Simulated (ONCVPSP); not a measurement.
**Protactinium: generating and testing an ONCV potential**

Task: generate the file, and judge it by its errors in other configurations, its logarithmic derivatives, its ghosts and its cutoff.

Method: ONCVPSP 4.0.1.1 (patched build), PBEsol, scalar-relativistic.

### 1 Starting point

Typed settings, in words:

* element: protactinium (Pa, Z = 91)
* type: optimised norm-conserving Vanderbilt (ONCV)
* frozen core: [Xe] 4f14 5d10
* valence charge: 13
* reference configuration: 5f2 6s2 6p6 6d1 7s2
* partial waves: 6s+7s: rc 2.30 bohr, ncon 3, nbas 8, qcut 5 1/bohr, 2 projectors; 6p: rc 1.95 bohr, ncon 4, nbas 8, qcut 3.3 1/bohr, 1 projector; 6d: rc 3.90 bohr, ncon 5, nbas 10, qcut 4.3 1/bohr, 2 projectors, debl 1.1 Ha; 5f: rc 1.75 bohr, ncon 5, nbas 10, qcut 9.8 1/bohr, 3 projectors, debl 0.9 Ha
* local potential: polynomial inside 1.60 bohr (lpopt 5, dvloc0 4 Ha)
* core correction: not asked for

### 2 The generation run

Pa.dat

```
# ATOM AND REFERENCE CONFIGURATION
# atsym  z   nc   nv     iexc    psfile
  Pa 91.00   13    5  -116133      upf
#
#   n    l    f
    1    0    2.00
    2    0    2.00
    2    1    6.00
    3    0    2.00
    3    1    6.00
    3    2   10.00
    4    0    2.00
    4    1    6.00
    4    2   10.00
    4    3   14.00
    5    0    2.00
    5    1    6.00
    5    2   10.00
    5    3    2.00
    6    0    2.00
    6    1    6.00
    6    2    1.00
    7    0    2.00
#
# PSEUDOPOTENTIAL AND OPTIMIZATION
# lmax
    3
#
#   l,   rc,      ep,       ncon, nbas, qcut
    0    2.30    0.00    3    8    5.00
    1    1.95    0.00    4    8    3.30
    2    3.90    0.00    5   10    4.30
    3    1.75    0.00    5   10    9.80
#
# LOCAL POTENTIAL
# lloc, lpopt,  rc(5),   dvloc0
    4    5    1.60    4.00
#
# VANDERBILT-KLEINMAN-BYLANDER PROJECTORs
# l, nproj, debl
    0    2    1.60
    1    1    2.00
    2    2    1.10
    3    3    0.90
#
# MODEL CORE CHARGE
# icmod, fcfact, rcfact
    0    0.00    0.00
#
# LOG DERIVATIVE ANALYSIS
# epsh1, epsh2, depsh
   -3.00    5.00    0.02
#
# OUTPUT GRID
# rlmax, drl
    6.00    0.01
#
# TEST CONFIGURATIONS
# ncnf
    4
# nvcnf
#   n    l    f
    5
    5    3    2.00
    6    0    2.00
    6    1    6.00
    6    2    1.00
    7    0    1.00
#
    5
    5    3    2.00
    6    0    2.00
    6    1    6.00
    6    2    1.00
    7    0    0.00
#
    5
    5    3    2.00
    6    0    2.00
    6    1    6.00
    6    2    0.00
    7    0    0.00
#
    5
    5    3    2.00
    6    0    2.00
    6    1    6.00
    6    2    1.00
    7    0    1.50
#
```

Command:

```console
$ oncvpsp.x < Pa.dat > Pa.out
```

The output, Pa.out (without the consistency checks and plot data):

```text
ONCVPSP  (Optimized Norm-Conservinng Vanderbilt PSeudopotential)
scalar-relativistic version 4.0.1.1, modified

#   n    l    f        energy (Ha)
    1    0    2.00    -4.1533382E+03
    2    0    2.00    -7.7331958E+02
    2    1    6.00    -6.4451133E+02
    3    0    2.00    -1.9448107E+02
    3    1    6.00    -1.5864415E+02
    3    2   10.00    -1.2711949E+02
    4    0    2.00    -4.9167134E+01
    4    1    6.00    -3.7461409E+01
    4    2   10.00    -2.5533625E+01
    4    3   14.00    -1.2821941E+01
    5    0    2.00    -1.0827069E+01
    5    1    6.00    -7.2336456E+00
    5    2   10.00    -3.4202434E+00
    5    3    2.00    -8.7181502E-02
    6    0    2.00    -1.6805919E+00
    6    1    6.00    -8.2376869E-01
    6    2    1.00    -8.7697156E-02
    7    0    2.00    -1.5412725E-01

Reference configufation results
  iterations    25
  all-electron total energy (Ha)   -2.71992150D+04

Begin loop to  construct optimized pseudo wave functions
and semi-local pseudopoentials for all angular momenta

Calculating optimized projector #   1

 for l=   0

    Fraction of norm inside rc  0.936976
    Optimizing pswf for qcut=   5.01 a_B^-1,  ecut=  12.53 Ha
    Residual kinetic energy error=  5.51D-06 Ha

    Energy error per electron        Cutoff
         Ha          eV             Ha
         0.01000     0.27211        6.66
         0.00100     0.02721        8.86
         0.00010     0.00272       10.66
         0.00001     0.00027       12.13

Calculating optimized projector #   2

 for l=   0

    Fraction of norm inside rc  0.064567
    Optimizing pswf for qcut=   5.01 a_B^-1,  ecut=  12.53 Ha
    Residual kinetic energy error=  4.85D-06 Ha

    Energy error per electron        Cutoff
         Ha          eV             Ha
         0.01000     0.27211        5.23
         0.00100     0.02721        8.34
         0.00010     0.00272       10.45
         0.00001     0.00027       12.01

Calculating optimized projector #   1

 for l=   1

    Fraction of norm inside rc  0.602696
    Optimizing pswf for qcut=   3.29 a_B^-1,  ecut=   5.43 Ha
    Residual kinetic energy error=  1.43D-02 Ha

    Energy error per electron        Cutoff
         Ha          eV             Ha
         0.01000     0.27211        6.98
         0.00100     0.02721       45.53
         0.00010     0.00272       54.85
         0.00001     0.00027       72.86

   Wellstate for l =  2  n =  8
     eigenvalue =   1.0123
     asymptotic potential =   1.5123
     half-point radius =  6.2484

Calculating optimized projector #   1

 for l=   2

    Fraction of norm inside rc  0.720602
    Optimizing pswf for qcut=   4.30 a_B^-1,  ecut=   9.23 Ha
    Residual kinetic energy error=  2.17D-09 Ha

    Energy error per electron        Cutoff
         Ha          eV             Ha
         0.01000     0.27211        3.22
         0.00100     0.02721        4.56
         0.00010     0.00272        5.72
         0.00001     0.00027        6.67

Calculating optimized projector #   2

 for l=   2

    Fraction of norm inside rc  0.358291
    Optimizing pswf for qcut=   4.30 a_B^-1,  ecut=   9.23 Ha
    Residual kinetic energy error=  1.47D-07 Ha

    Energy error per electron        Cutoff
         Ha          eV             Ha
         0.01000     0.27211        4.09
         0.00100     0.02721        5.26
         0.00010     0.00272        6.26
         0.00001     0.00027        6.94

   Wellstate for l =  3  n =  6
     eigenvalue =   0.8128
     asymptotic potential =   1.3128
     half-point radius =  4.0774

   Wellstate for l =  3  n =  7
     eigenvalue =   1.7128
     asymptotic potential =   2.2128
     half-point radius =  4.4096

Calculating optimized projector #   1

 for l=   3

    Fraction of norm inside rc  0.672482
    Optimizing pswf for qcut=   9.79 a_B^-1,  ecut=  47.94 Ha
    Residual kinetic energy error=  6.03D-06 Ha

    Energy error per electron        Cutoff
         Ha          eV             Ha
         0.01000     0.27211       31.72
         0.00100     0.02721       37.89
         0.00010     0.00272       42.64
         0.00001     0.00027       47.79

Calculating optimized projector #   2

 for l=   3

    Fraction of norm inside rc  0.131637
    Optimizing pswf for qcut=   9.79 a_B^-1,  ecut=  47.94 Ha
    Residual kinetic energy error=  5.50D-06 Ha

    Energy error per electron        Cutoff
         Ha          eV             Ha
         0.01000     0.27211       29.76
         0.00100     0.02721       37.01
         0.00010     0.00272       42.38
         0.00001     0.00027       47.26

Calculating optimized projector #   3

 for l=   3

    Fraction of norm inside rc  0.087312
    Optimizing pswf for qcut=   9.79 a_B^-1,  ecut=  47.94 Ha
    Residual kinetic energy error=  1.28D-05 Ha

    Energy error per electron        Cutoff
         Ha          eV             Ha
         0.01000     0.27211       30.80
         0.00100     0.02721       38.21
         0.00010     0.00272       43.80
         0.00001     0.00027       48.78

Construct Vanderbilt / Kleinmman-Bylander projectors

B matrix Hermiticity error, ll=   0
   1   2    1.4307E-04

  Orthonormal projector coefficients  5.1774E+00  7.4397E-01

B matrix Hermiticity error, ll=   2
   1   2   -5.1888E-05

  Orthonormal projector coefficients  2.0848E+00  2.9872E-01

B matrix Hermiticity error, ll=   3
   1   2    1.4030E-04
   1   3   -2.4059E-04
   2   3    7.1729E-05

  Orthonormal projector coefficients -1.0560E+01 -5.7449E+00 -1.4872E+00

Pseudoatom total energy  -43.088593

Diagnostic tests using Vanderbilt-Kleinman-Bylander pseudopotentials
  1 or more projectors used as specified by nproj input data

   l    rcore       rmatch      e in        delta e   norm test  slope test

   0   2.3012240   2.3710941  -1.6805919   0.0000139   1.0001527   1.0001552
   0   2.3012240   2.3710941  -0.1541273   0.0000027   1.0000382   1.0000233

   1   1.9580033   2.0174525  -0.8237687  -0.0000055   0.9999983   1.0000139

   2   3.9190353   4.0380257  -0.0876972  -0.0000001   1.0000210   1.0000234
   2   3.9190353   4.0380257   1.0123028   0.0000049   1.0000739   1.0000739

   3   1.7581250   1.8115055  -0.0871815   0.0000037   1.0001469   1.0001301
   3   1.7581250   1.8115055   0.8128185  -0.0000018   1.0003301   1.0003301
   3   1.7581250   1.8115055   1.7128185   0.0000253   1.0003869   1.0003869

 Testing for bound ghosts
   n   l    E NL Schr. Eq   E Basis Diag.   E Cutoff

   1   0       -1.680578       -1.680586     49.95
   2   0       -0.154125       -0.131552     49.95

   2   1       -0.823774       -0.823520     57.91

   3   2       -0.087697       -0.087539     36.10

   4   3       -0.087178       -0.083641    239.46

 Testing for highly-localized positive-energy ghosts
       l    <radius>/rc     E Basis Diag.   E Cutoff

       0        0.546093        2.795766     49.95  WARNING - GHOST(+)

Test configuration 0

   n   l     f        eae           eps        diff
   1   0  2.0000-4153.33822956
   2   0  2.0000 -773.31957724
   2   1  6.0000 -644.51133457
   3   0  2.0000 -194.48106776
   3   1  6.0000 -158.64415381
   3   2 10.0000 -127.11949272
   4   0  2.0000  -49.16713365
   4   1  6.0000  -37.46140868
   4   2 10.0000  -25.53362477
   4   3 14.0000  -12.82194062
   5   0  2.0000  -10.82706867
   5   1  6.0000   -7.23364562
   5   2 10.0000   -3.42024342
   5   3  2.0000   -0.08718150   -0.08717781    3.69D-06
   6   0  2.0000   -1.68059191   -1.68057802    1.39D-05
   6   1  6.0000   -0.82376869   -0.82377421   -5.52D-06
   6   2  1.0000   -0.08769716   -0.08769721   -5.00D-08
   7   0  2.0000   -0.15412725   -0.15412460    2.65D-06

    Total energies and differences
      AE_ref= -2.71992150D+04  AE_tst= -2.71992150D+04  dif=  0.00D+00
      PS_ref= -4.30885933D+01  PS_tst= -4.30885933D+01  dif=  1.92D-13
      PSP excitation error= -1.92D-13

Test configuration 1

   n   l     f        eae           eps        diff
   1   0  2.0000-4153.55838267
   2   0  2.0000 -773.53878653
   2   1  6.0000 -644.73056664
   3   0  2.0000 -194.69990156
   3   1  6.0000 -158.86298916
   3   2 10.0000 -127.33831217
   4   0  2.0000  -49.38605239
   4   1  6.0000  -37.68032934
   4   2 10.0000  -25.75252683
   4   3 14.0000  -13.04080077
   5   0  2.0000  -11.04587241
   5   1  6.0000   -7.45247792
   5   2 10.0000   -3.63912882
   5   3  2.0000   -0.30500545   -0.30538823   -3.83D-04
   6   0  2.0000   -1.90040833   -1.90061049   -2.02D-04
   6   1  6.0000   -1.04336578   -1.04332312    4.27D-05
   6   2  1.0000   -0.28828608   -0.28816725    1.19D-04
   7   0  1.0000   -0.33657577   -0.33660276   -2.70D-05

    Total energies and differences
      AE_ref= -2.71992150D+04  AE_tst= -2.71989714D+04  dif=  2.44D-01
      PS_ref= -4.30885933D+01  PS_tst= -4.28448687D+01  dif=  2.44D-01
      PSP excitation error= -1.43D-04

Test configuration 2

   n   l     f        eae           eps        diff
   1   0  2.0000-4153.81347927
   2   0  2.0000 -773.79262945
   2   1  6.0000 -644.98443323
   3   0  2.0000 -194.95318548
   3   1  6.0000 -159.11627169
   3   2 10.0000 -127.59158583
   4   0  2.0000  -49.63937858
   4   1  6.0000  -37.93364578
   4   2 10.0000  -26.00581164
   4   3 14.0000  -13.29402603
   5   0  2.0000  -11.29883069
   5   1  6.0000   -7.70539877
   5   2 10.0000   -3.89198961
   5   3  2.0000   -0.55497028   -0.55588883   -9.19D-04
   6   0  2.0000   -2.15356134   -2.15406838   -5.07D-04
   6   1  6.0000   -1.29443946   -1.29434335    9.61D-05
   6   2  1.0000   -0.51360757   -0.51329554    3.12D-04

    Total energies and differences
      AE_ref= -2.71992150D+04  AE_tst= -2.71985373D+04  dif=  6.78D-01
      PS_ref= -4.30885933D+01  PS_tst= -4.24105126D+01  dif=  6.78D-01
      PSP excitation error= -3.95D-04

Test configuration 3

psatom: WARNING lschvkbb convergence error n,l,iter=   4   3   3
ea(ii),et,emin,emax -8.717781E-02 -9.589560E-02 -9.589560E-02 -9.589560E-02
run_config: WARNING for fully non-local PS atom, stg. 1
 WARNING no output for configuration 4

Test configuration 4

   n   l     f        eae           eps        diff
   1   0  2.0000-4153.44337270
   2   0  2.0000 -773.42428615
   2   1  6.0000 -644.61605452
   3   0  2.0000 -194.58561342
   3   1  6.0000 -158.74870060
   3   2 10.0000 -127.22403053
   4   0  2.0000  -49.27172669
   4   1  6.0000  -37.56600396
   4   2 10.0000  -25.63821226
   4   3 14.0000  -12.92650951
   5   0  2.0000  -10.93163363
   5   1  6.0000   -7.33823190
   5   2 10.0000   -3.52486811
   5   3  2.0000   -0.19148665   -0.19165917   -1.73D-04
   6   0  2.0000   -1.78574067   -1.78582391   -8.32D-05
   6   1  6.0000   -0.92898964   -0.92897095    1.87D-05
   6   2  1.0000   -0.18429267   -0.18423999    5.27D-05
   7   0  1.5000   -0.24290112   -0.24290998   -8.86D-06

    Total energies and differences
      AE_ref= -2.71992150D+04  AE_tst= -2.71991160D+04  dif=  9.90D-02
      PS_ref= -4.30885933D+01  PS_tst= -4.29895769D+01  dif=  9.90D-02
      PSP excitation error= -5.90D-05
```

Wall time 9.6 s (1 thread of Neoverse-N1, shared host).

All-electron and pseudo partial waves u(r) = r·R(r), from the program's wave files:

| r (bohr) | 6s AE | 6s PS |
| --- | --- | --- |
| 0.195 | 0.1979 | 0.1156 |
| 0.390 | -0.1247 | 0.2502 |
| 0.585 | -0.5367 | 0.4100 |
| 0.780 | -0.0543 | 0.5824 |
| 0.975 | 0.5347 | 0.7404 |
| 1.170 | 0.8826 | 0.8527 |
| 1.365 | 0.9881 | 0.8972 |
| 1.560 | 0.9393 | 0.8692 |
| 1.755 | 0.8162 | 0.7824 |
| 1.950 | 0.6707 | 0.6609 |
| 2.145 | 0.5309 | 0.5299 |
| 2.340 | 0.4094 | 0.4093 |
| 2.535 | 0.3098 | 0.3098 |
| 2.730 | 0.2313 | 0.2312 |
| 2.925 | 0.1709 | 0.1708 |
| 3.120 | 0.1252 | 0.1252 |
| 3.315 | 0.0912 | 0.0912 |
| 3.510 | 0.0662 | 0.0662 |
| 3.705 | 0.0478 | 0.0478 |
| 3.900 | 0.0344 | 0.0344 |
| 4.095 | 0.0247 | 0.0247 |
| 4.290 | 0.0177 | 0.0177 |
| 4.485 | 0.0126 | 0.0126 |
| 4.680 | 0.0090 | 0.0090 |
| 4.875 | 0.0064 | 0.0064 |
| 5.070 | 0.0046 | 0.0046 |

### 3 The configuration tests of the same run

1 test gave no usable energy difference (5f2 6s2 6p6 6d0 7s0).

Energies count from the reference configuration 5f2 6s2 6p6 6d1 7s2; the error is all-electron less pseudo.

```csv
valence configuration,charge,ΔE all-electron (eV),error AE − PS (meV)
5f2 6s2 6p6 6d1 7s1,+1,6.628,-3.9
5f2 6s2 6p6 6d1 7s0,+2,18.441,-11
5f2 6s2 6p6 6d1 7s1.5,+0.5,2.693,-1.6
```

### 4 Does it scatter like the atom?

Taken from the files of the generation run. The phase is arctan(r·R′/R) of the radial function R, unwrapped, with energies in Ha. A pole is an energy at which the radial function vanishes at the test radius. The pseudo phase is shifted by a multiple of π to meet the all-electron one at the reference energy. Levels narrower than the energy grid can be missing from the poles. The last column is the largest difference on the grid between −0.5 and +0.5 Ha.

| channel | radius (bohr) | reference (Ha) | poles AE | poles PS | window around the reference with phases within 0.05 rad (Ha) | largest difference near zero (rad) |
| --- | --- | --- | --- | --- | --- | --- |
| s | 2.33 | -0.15 | -1.39, 3.87 | -1.39, 2.64, 4.24 | below 2.5 | 0.001 |
| p | 1.98 | -0.82 | 0.77 | 0.51, 3.24 | below 0.7 | 0.024 |
| d | 3.97 | -0.09 | 0.08, 1.61, 4.05 | 0.08, 1.61, 3.71 | below 2.4 | 0.000 |
| f | 1.78 | -0.09 | 0.73 | 0.73 | the whole range | 0.000 |

Phases (rad) along the scan:

| E (Ha) | p AE | p PS | f AE | f PS |
| --- | --- | --- | --- | --- |
| -2.98 | 1.166 | 1.155 | 1.261 | 1.261 |
| -2.54 | 1.057 | 1.042 | 1.221 | 1.221 |
| -2.10 | 0.839 | 0.815 | 1.163 | 1.163 |
| -1.66 | 0.300 | 0.266 | 1.067 | 1.067 |
| -1.22 | -0.632 | -0.642 | 0.875 | 0.875 |
| -0.78 | -1.145 | -1.145 | 0.362 | 0.362 |
| -0.34 | -1.357 | -1.362 | -0.723 | -0.723 |
| 0.10 | -1.469 | -1.484 | -1.290 | -1.290 |
| 0.54 | -1.541 | -1.578 | -1.510 | -1.510 |
| 0.98 | -1.597 | -1.686 | -1.636 | -1.636 |
| 1.42 | -1.646 | -1.961 | -1.738 | -1.738 |
| 1.86 | -1.696 | -4.046 | -1.851 | -1.851 |
| 2.30 | -1.755 | -4.538 | -2.012 | -2.012 |
| 2.74 | -1.836 | -4.647 | -2.318 | -2.318 |
| 3.18 | -1.972 | -4.706 | -2.997 | -2.997 |
| 3.62 | -2.261 | -4.750 | -3.807 | -3.807 |
| 4.06 | -3.018 | -4.790 | -4.201 | -4.201 |
| 4.50 | -3.912 | -4.835 | -4.381 | -4.381 |
| 4.94 | -4.273 | -4.893 | -4.482 | -4.482 |

### 5 Plane-wave cutoff and ghosts

Read off the output, the cutoffs (Ha) at which the residual kinetic energy of the hardest occupied pseudo-wave falls to 1 and 0.1 mHa per electron: 46 Ha and 55 Ha.

The program's own ghost test: no bound ghost flagged; GHOST(+) flagged for s at 76.1 eV.

Cutoff (Ha) at which the first wave of each channel reaches a given error (Ha per electron):

| error | s | p | d | f |
| --- | --- | --- | --- | --- |
| 1.0e-02 | 6.7 | 7.0 | 3.2 | 31.7 |
| 3.2e-03 | 8.0 | 25.4 | 3.9 | 35.0 |
| 1.0e-03 | 8.9 | 45.5 | 4.6 | 37.9 |
| 3.2e-04 | 9.8 | 51.1 | 5.1 | 40.6 |
| 1.0e-04 | 10.7 | 54.8 | 5.7 | 42.6 |
| 3.2e-05 | 11.4 | 59.4 | 6.3 | 44.7 |
| 1.0e-05 | 12.1 | 72.9 | 6.7 | 47.8 |

### 6 Summary of results

```
                                                quantity                                               value
  cutoffs for 1 and 0.1 mHa per electron, occupied waves                                     46 Ha and 55 Ha
                                            bound ghosts                                          none found
                                          GHOST(+) flags                                          s at 76 eV
                            largest test error (AE − PS)  -11 meV, for 5f2 6s2 6p6 6d1 7s0 (1 test unsolved)
largest phase difference near zero energy, channels read                                           0.024 rad
```

The worst unpolarised test, 5f2 6s2 6p6 6d1 7s0, is off by 11 meV on 18.4 eV; by total energies transferability rates as good where solved. Of the tests 1 gave no usable energy difference, which is a warning in itself. The potential is hard: the looser tolerance needs 46 Ha. At the looser tolerance the 6p wave is the slowest; 5f needs 38 Ha. No bound ghost shows below the valence levels. Near zero energy the phases of the channels with partial waves agree within 0.024 rad. The program also flags highly localised states, GHOST(+) (s). All of this concerns the isolated atom, not yet a solid.
